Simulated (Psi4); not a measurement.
# B2H4F2 (SMILES [BH2-]1[F+][BH2-][F+]1): DSD-PBEP86/cc-pVDZ (density fitting for correlation)

Aim: the vertical ionisation energy of B2H4F2 at DSD-PBEP86/cc-pVDZ (density fitting for correlation), from 2 runs. 

Program for the calculation: Psi4 1.11.

2 further runs of the same task are left out: 2 set aside as unsound or not needed. Runs told in other sessions of the task aren't counted.

## (1) The structure to begin with

B2H4F2 has 8 atoms, charge 0, and is taken as a singlet. As SMILES, `[BH2-]1[F+][BH2-][F+]1`. Geometry: relaxed at PBE0-D4/def2-TZVP.

Bond lengths: B1–F2 1.538 Å, F2–B3 1.538 Å, B1–F4 1.538 Å, B3–F4 1.538 Å, B1–H5 1.190 Å, B1–H6 1.190 Å, B3–H7 1.190 Å, B3–H8 1.190 Å. Some angles: B1–F2–B3 91.9°, F2–B1–F4 88.1°, F2–B3–F4 88.1°, B1–F4–B3 91.9°, F2–B1–H5 110.0°, F2–B1–H6 110.0°, F4–B1–H5 110.0°, F4–B1–H6 110.0°, F2–B3–H7 110.0°, F2–B3–H8 110.0°.

## (2) The energy at DSD-PBEP86/cc-pVDZ (density fitting for correlation)

input.json

```json
{
  "schema_name": "qcschema_input",
  "schema_version": 1,
  "molecule": {
    "schema_name": "qcschema_molecule",
    "schema_version": 2,
    "symbols": ["B", "F", "B", "F", "H", "H", "H", "H"],
    "geometry": [-0.92218635, 1.79013756, -0.55520154, 1.20432246, 1.0128932, 1.26725034, 0.92218635, -1.78994859, 0.55539051, -1.2033776, -1.01270423, -1.2681952, -0.06803014, 2.94287049, -2.28713553, -2.72158356, 2.47251766, 0.60849181, 2.72158356, -2.47384047, -0.60773592, 0.0668963, -2.94192563, 2.28713553],
    "molecular_charge": 0,
    "molecular_multiplicity": 1,
    "fix_symmetry": "c1"
  },
  "driver": "energy",
  "model": {
    "method": "dsd-pbep86",
    "basis": "cc-pVDZ"
  },
  "keywords": {
    "reference": "rks",
    "puream": true,
    "e_convergence": 1e-09,
    "d_convergence": 1e-08,
    "scf_type": "pk",
    "dft_radial_points": 99,
    "dft_spherical_points": 590,
    "num_frozen_docc": 4
  }
}
```

Started as:

```bash
psi4 --qcschema input.json -n 1 --memory 2200MB
```

stdout:

```text
[...]
  Running in c1 symmetry.
[...]
  Nuclear repulsion =  118.500675984207234
[...]
  Multiplicity = 1
[...]
  Nalpha       = 16
  Nbeta        = 16
[...]
    Number of basis functions: 76
[...]
   @RKS iter   1:  -251.08248604500375   -7.88854e-01   2.60199e-03 ADIIS/DIIS
[...]
   @RKS iter  10:  -251.09866853289788   -3.97904e-13   1.43012e-09 DIIS
[...]
    Orbital Energies [Eh]
    ---------------------
    Doubly Occupied:
       1A    -25.806114     2A    -25.806071     3A     -7.392929
       4A     -7.392899     5A     -1.566204     6A     -1.506687
       7A     -0.789977     8A     -0.784957     9A     -0.706665
      10A     -0.700898    11A     -0.632986    12A     -0.614344
      13A     -0.578005    14A     -0.516628    15A     -0.466458
      16A     -0.429040
[...]
  @RKS Final Energy:  -251.09866853289788
   => Energetics <=
    Nuclear Repulsion Energy =            118.5006759842072341
    One-Electron Energy =                -581.6023551131809199
    Two-Electron Energy =                 220.7049904050615510
    DFT Exchange-Correlation Energy =      -8.7019798089857510
    Empirical Dispersion Energy =           0.0000000000000000
    VV10 Nonlocal Energy =                  0.0000000000000000
    Total Energy =                       -251.0986685328978751
[...]
 Multipole Moments:
 ------------------------------------------------------------------------------------
     Multipole            Electronic (a.u.)      Nuclear  (a.u.)        Total (a.u.)
 ------------------------------------------------------------------------------------
 L = 1.  Multiply by 2.5417464519 to convert [e a0] to [Debye]
 Dipole X            :          0.0009918           -0.0010280           -0.0000362
 Dipole Y            :          0.0006287           -0.0003753            0.0002535
 Dipole Z            :         -0.0005494            0.0007458            0.0001964
 Magnitude           :                                                    0.0003227
[...]
```

The result, in JSON:

```text
{
 "driver": "energy",
 "model": {
  "method": "dsd-pbep86",
  "basis": "cc-pVDZ"
 },
 "success": true,
 "return_result": -251.39672238680924,
 "properties": {
  "calcinfo_nbasis": 76,
  "calcinfo_nmo": 76,
  "calcinfo_nalpha": 16,
  "calcinfo_nbeta": 16,
  "calcinfo_natom": 8,
  "nuclear_repulsion_energy": 118.50067598420723,
  "return_energy": -251.39672238680924,
  "scf_one_electron_energy": -581.6023551131809,
  "scf_two_electron_energy": 220.70499040506155,
  "scf_xc_energy": -8.701979808985751,
  "scf_dipole_moment": [-3.624511555115617e-05, 0.0002534755157945767, 0.00019643174317351964],
  "scf_total_energy": -251.09866853289788,
  "scf_iterations": 10
 }
}
```

Run time: 9.9 s. Hardware: 1 thread of Intel Xeon 6975P-C (Granite Rapids), shared host; peak memory 1.2 GiB.

## (3) The doublet cation, same level

job.py

```python
import psi4

psi4.set_memory(2200000000)
psi4.set_num_threads(1)
psi4.set_output_file('output.dat', False)

m = psi4.geometry("""
1 2
B     -0.488000     0.947300    -0.293800
F      0.637300     0.536000     0.670600
B      0.488000    -0.947200     0.293900
F     -0.636800    -0.535900    -0.671100
H     -0.036000     1.557300    -1.210300
H     -1.440200     1.308400     0.322000
H      1.440200    -1.309100    -0.321600
H      0.035400    -1.556800     1.210300
units angstrom
symmetry c1
""")

psi4.set_options({
    'basis': 'cc-pVDZ',
    'reference': 'uks',
    'puream': True,
    'e_convergence': 1e-09,
    'd_convergence': 1e-08,
    'scf_type': 'pk',
    'dft_radial_points': 99,
    'dft_spherical_points': 590,
    'num_frozen_docc': 4,
    'maxiter': 100,
})

e, wfn = psi4.energy('dsd-pbep86', molecule=m, return_wfn=True)
print(f'total energy {e:.8f} hartree = {e * 27.211386:.5f} eV')
for k, v in sorted(psi4.core.scalar_variables().items()):
    print(f'{k:45s} {v:18.10f}')
```

Started as:

```bash
python job.py
```

output.dat:

```text
[...]
  Running in c1 symmetry.
[...]
  Nuclear repulsion =  118.500675990828697
[...]
  Multiplicity = 2
[...]
  Nalpha       = 16
  Nbeta        = 15
[...]
    Number of basis functions: 76
[...]
   @UKS iter   1:  -250.61994361791767   -3.26312e-01   2.62941e-03 ADIIS/DIIS
[...]
   @UKS iter  16:  -250.64855704800547    2.93170e-10   4.09399e-09 DIIS
[...]
   @S^2 Observed:                7.610308365E-01
[...]
    Orbital Energies [Eh]
    ---------------------
    Alpha Occupied:
       1A    -26.092232     2A    -26.092204     3A     -7.672792
       4A     -7.672541     5A     -1.843374     6A     -1.783474
       7A     -1.064421     8A     -1.054305     9A     -0.982889
      10A     -0.976924    11A     -0.915625    12A     -0.881885
      13A     -0.860406    14A     -0.798818    15A     -0.761241
      16A     -0.723171
    Alpha Virtual:
      17A     -0.136976    18A     -0.073826    19A     -0.054101
      20A     -0.016417    21A      0.016488    22A      0.029996
      23A      0.053579    24A      0.070951    25A      0.088135
[...]
  @UKS Final Energy:  -250.64855704800547
   => Energetics <=
    Nuclear Repulsion Energy =            118.5006759908286966
    One-Electron Energy =                -572.9542478371045036
    Two-Electron Energy =                 212.3861475284495555
    DFT Exchange-Correlation Energy =      -8.5811327301792435
    Empirical Dispersion Energy =           0.0000000000000000
    VV10 Nonlocal Energy =                  0.0000000000000000
    Total Energy =                       -250.6485570480054719
  UHF NO Occupations:
  HONO-2 :   14  A 1.9983983
  HONO-1 :   15  A 1.9982651
[...]
 Multipole Moments:
 ------------------------------------------------------------------------------------
     Multipole            Electronic (a.u.)      Nuclear  (a.u.)        Total (a.u.)
 ------------------------------------------------------------------------------------
 L = 1.  Multiply by 2.5417464519 to convert [e a0] to [Debye]
 Dipole X            :          0.0019132           -0.0010280            0.0008851
 Dipole Y            :         -0.0019977           -0.0003753           -0.0023729
 Dipole Z            :          0.0005025            0.0007458            0.0012483
 Magnitude           :                                                    0.0028235
[...]
```

Standard output:

```text
total energy -250.95500037 hartree = -6828.83338 eV
CURRENT ENERGY                                   -250.9550003736
CURRENT REFERENCE ENERGY                         -250.6485570480
DD SOLVATION ENERGY                                 0.0000000000
DFT FUNCTIONAL TOTAL ENERGY                      -250.6485570480
DFT TOTAL ENERGY                                 -250.9550003736
DFT VV10 ENERGY                                     0.0000000000
DFT XC ENERGY                                      -8.5811327302
DOUBLE-HYBRID CORRECTION ENERGY                    -0.3064433256
DSD-PBEP86 DOUBLE-HYBRID CORRECTION ENERGY         -0.3064433256
DSD-PBEP86 TOTAL ENERGY                          -250.9550003736
GRID ELECTRONS ALPHA                               16.0000011852
GRID ELECTRONS BETA                                15.0000010177
GRID ELECTRONS TOTAL                               31.0000022028
NUCLEAR REPULSION ENERGY                          118.5006759908
ONE-ELECTRON ENERGY                              -572.9542478371
PCM POLARIZATION ENERGY                             0.0000000000
PE ENERGY                                           0.0000000000
SCF ITERATION ENERGY                             -250.6485570480
SCF ITERATIONS                                     16.0000000000
SCF TOTAL ENERGY                                 -250.6485570480
TWO-ELECTRON ENERGY                               212.3861475284
XC GRID RADIAL POINTS                              99.0000000000
XC GRID SPHERICAL POINTS                          590.0000000000
XC GRID TOTAL POINTS                           443157.0000000000
```

It took 18 s on 1 thread of Intel Xeon 6975P-C (Granite Rapids), shared host; peak memory 1.2 GiB.

## (4) Outcome

At DSD-PBEP86/cc-pVDZ (density fitting for correlation), 4 core orbitals frozen:

| quantity | value |
| --- | --- |
| singlet B2H4F2: total energy | -251.39672 Eh |
| singlet B2H4F2: HOMO energy (SCF part's orbitals) | -11.67 eV |
| singlet B2H4F2: LUMO energy (SCF part's orbitals) | 2.68 eV |
| singlet B2H4F2: HOMO–LUMO gap (SCF part's orbitals) | 14.36 eV |
| doublet cation: total energy | -250.95500 Eh |
| doublet cation: HOMO energy (SCF part's orbitals) (highest over α and β) | -17.61 eV |
| doublet cation: LUMO energy (SCF part's orbitals) (lowest over α and β) | -12.83 eV |
| doublet cation: ⟨S²⟩ | 0.761 |
| vertical ionisation energy (to the doublet cation) | 12.020 eV |

**Reading.** The vertical ionisation energy comes to 12.02 eV (1160 kJ/mol). −ε(HOMO) before ionisation, 11.67 eV, is 0.35 eV below this ionisation energy.
